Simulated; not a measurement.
# CH4BrClOSi: rigid torsion scan in Python

Aim: a rigid torsion scan, for CH4BrClOSi, run from a script. SMILES: C[Si](O)(Cl)Br.

Computed with an electronic-structure code through its Python package. Level of theory: r2SCAN/def2-SVP.

**1. Starting point**

Bond lengths: C1–Si2 1.804 Å, Si2–O3 1.651 Å, Si2–Cl4 2.099 Å, Si2–Br5 2.212 Å, C1–H6 1.133 Å, C1–H7 1.131 Å, C1–H8 1.032 Å, O3–H9 0.995 Å. Angles: C1–Si2–O3 113.2°, C1–Si2–Cl4 111.0°, C1–Si2–Br5 112.6°, O3–Si2–Cl4 104.4°, O3–Si2–Br5 106.9°, Cl4–Si2–Br5 108.4°, Si2–C1–H6 110.9°, Si2–C1–H7 110.3°, Si2–C1–H8 113.9°, H6–C1–H7 102.7°, H6–C1–H8 110.2°, H7–C1–H8 108.1°, Si2–O3–H9 111.3°.

No structure file is read: the coordinates are typed or built in the script.

**2. The code**

File ch4brclosi.py:

```python
'''Rigid torsion scan of CH4BrClOSi.'''

from dataclasses import dataclass

import dft as az
from ase import Atoms


@dataclass(frozen=True)
class Settings:
    basis: str = 'def2-SVP'
    functional: str = 'r2scan'
    fmax: float = 0.02


settings = Settings()


def main() -> None:
    atoms = Atoms(['C', 'Si', 'O', 'Cl', 'Br', 'H', 'H', 'H', 'H'], positions=[
        (-1.1298, -0.2171, 0.5869),
        (0.4496, 0.2087, -0.1742),
        (1.02, -0.9642, -1.1873),
        (1.9508, 0.4195, 1.2771),
        (0.3487, 2.0795, -1.3496),
        (-1.9497, -0.2852, -0.1923),
        (-1.4856, 0.6277, 1.2501),
        (-1.1031, -1.0803, 1.1524),
        (1.9875, -0.8348, -1.3803),
    ])

    # relax first, so that the scan starts from a minimum
    first = (
        az.Crystal.molecule_from_ase(atoms).calculation()
        .basis(gaussian=settings.basis)
        .functional(settings.functional)
        .relax(force_tolerance=settings.fmax, max_steps=80)
    )
    atoms.positions = first.run(threads=1).report['positions_ang']

    start = atoms.get_dihedral(2, 1, 0, 5)
    energies = {}
    for turn in range(0, 121, 20):
        turned = atoms.copy()
        turned.set_dihedral(2, 1, 0, 5, start + turn, indices=[0, 5, 6, 7])
        model = (
            az.Crystal.molecule_from_ase(turned).calculation()
            .basis(gaussian=settings.basis)
            .functional(settings.functional)
        )
        energies[round((start + turn) % 360)] = model.run(threads=1).report['free_energy_ev']
    floor = min(energies.values())
    print('dihedral O2-Si1-C0-H5 (deg)   E - E(min) (kcal/mol)')
    for angle, e in sorted(energies.items()):
        print(f'{angle:8d} {23.060548 * (e - floor):14.3f}  ' + '#' * int(30 * (e - floor) / max(max(energies.values()) - floor, 1e-9)))


if __name__ == '__main__':
    main()
```

**3. The input behind the calls**

The engine receives this input (first run):

```yaml
crystal:
  periodic: [false, false, false]
  atoms:
    - { symbol: C, position_ang: [-1.1298, -0.2171, 0.5869] }
    - { symbol: Si, position_ang: [0.4496, 0.2087, -0.1742] }
    - { symbol: O, position_ang: [1.02, -0.9642, -1.1873] }
    - { symbol: Cl, position_ang: [1.9508, 0.4195, 1.2771] }
    - { symbol: Br, position_ang: [0.3487, 2.0795, -1.3496] }
    - { symbol: H, position_ang: [-1.9497, -0.2852, -0.1923] }
    - { symbol: H, position_ang: [-1.4856, 0.6277, 1.2501] }
    - { symbol: H, position_ang: [-1.1031, -1.0803, 1.1524] }
    - { symbol: H, position_ang: [1.9875, -0.8348, -1.3803] }
basis:
  gaussian:
    orbitals: def2-SVP
hamiltonian:
  xc: r2scan
relax:
  f_tol: 0.02
  max_steps: 80
```

**4. Running it**

Launch:

```console
$ python ch4brclosi.py
```

Log:

```text
dihedral O2-Si1-C0-H5 (deg)   E - E(min) (kcal/mol)
      20          1.060  ######################
      40          0.362  #######
      60          0.013
     300          0.000
     320          0.334  #######
     340          1.034  ######################
     360          1.404  ##############################
```

Run time: 2.5 min. Hardware: 1 thread of Arm Neoverse V1, shared host; peak memory 0.27 GiB.

**5. How the relaxation of run 0 went**

Step by step:

| step | E - E(step 1) (eV) | largest force component (eV/Å) |
| --- | --- | --- |
| 1 | 0.0000 | 3.0164 |
| 2 | -0.1956 | 0.8704 |
| 3 | -0.2220 | 0.2198 |
| 4 | -0.2296 | 0.1360 |
| 5 | -0.2337 | 0.1403 |
| 6 | -0.2346 | 0.0353 |
| 7 | -0.2348 | 0.0312 |
| 8 | -0.2350 | 0.0156 |

Step 1 is the start.

Before: Bond lengths: C1–Si2 1.804 Å, Si2–O3 1.651 Å, Si2–Cl4 2.099 Å, Si2–Br5 2.212 Å, C1–H6 1.133 Å, C1–H7 1.131 Å, C1–H8 1.032 Å, O3–H9 0.995 Å. Angles: C1–Si2–O3 113.2°, C1–Si2–Cl4 111.0°, C1–Si2–Br5 112.6°, O3–Si2–Cl4 104.4°, O3–Si2–Br5 106.9°, Cl4–Si2–Br5 108.4°, Si2–C1–H6 110.9°, Si2–C1–H7 110.3°, Si2–C1–H8 113.9°, H6–C1–H7 102.7°, H6–C1–H8 110.2°, H7–C1–H8 108.1°, Si2–O3–H9 111.3°.

After: Bond lengths: C1–Si2 1.843 Å, Si2–O3 1.648 Å, Si2–Cl4 2.073 Å, Si2–Br5 2.234 Å, C1–H6 1.101 Å, C1–H7 1.100 Å, C1–H8 1.101 Å, O3–H9 0.965 Å. Angles: C1–Si2–O3 108.4°, C1–Si2–Cl4 110.8°, C1–Si2–Br5 110.7°, O3–Si2–Cl4 110.0°, O3–Si2–Br5 110.0°, Cl4–Si2–Br5 106.9°, Si2–C1–H6 110.1°, Si2–C1–H7 110.8°, Si2–C1–H8 109.9°, H6–C1–H7 108.7°, H6–C1–H8 108.7°, H7–C1–H8 108.7°, Si2–O3–H9 118.1°.

Run 0 is this relaxation; the runs after it count from 1.

**6. What each run gave**

One row for each of the 7 runs:

| run | turn (°) | energy from run 1 (eV) | SCF cycles | CPU time (s) |
| --- | --- | --- | --- | --- |
| 1 | 0 | 0.0000 | 18 | 9.1 |
| 2 | 20 | 0.0145 | 18 | 8.2 |
| 3 | 40 | 0.0449 | 18 | 9 |
| 4 | 60 | 0.0609 | 18 | 8.3 |
| 5 | 80 | 0.0460 | 18 | 9.1 |
| 6 | 100 | 0.0157 | 18 | 8.1 |
| 7 | 120 | 0.0006 | 18 | 9.2 |

**7. Outcome**

| quantity | value |
| --- | --- |
| runs compared | 7 |
| range of energy | 0.061 eV |
| lowest point, turn (°) | 0 |

In words: The lowest point lies at a turn of 0°, the highest 0.061 eV (5.9 kJ/mol) above it at 60°. The grid can miss the true lowest and highest points, and the rest of the molecule is held rigid. Run 0: The relaxation took 7 moves; the largest shift is 0.244 Å, of atom 9 (H). The scan is rigid and the energies are electronic, in a modest basis. With rigid groups the curve can differ much from the relaxed path, the start wasn't checked as a minimum of this torsion, and equivalent turns needn't return to the same energy.
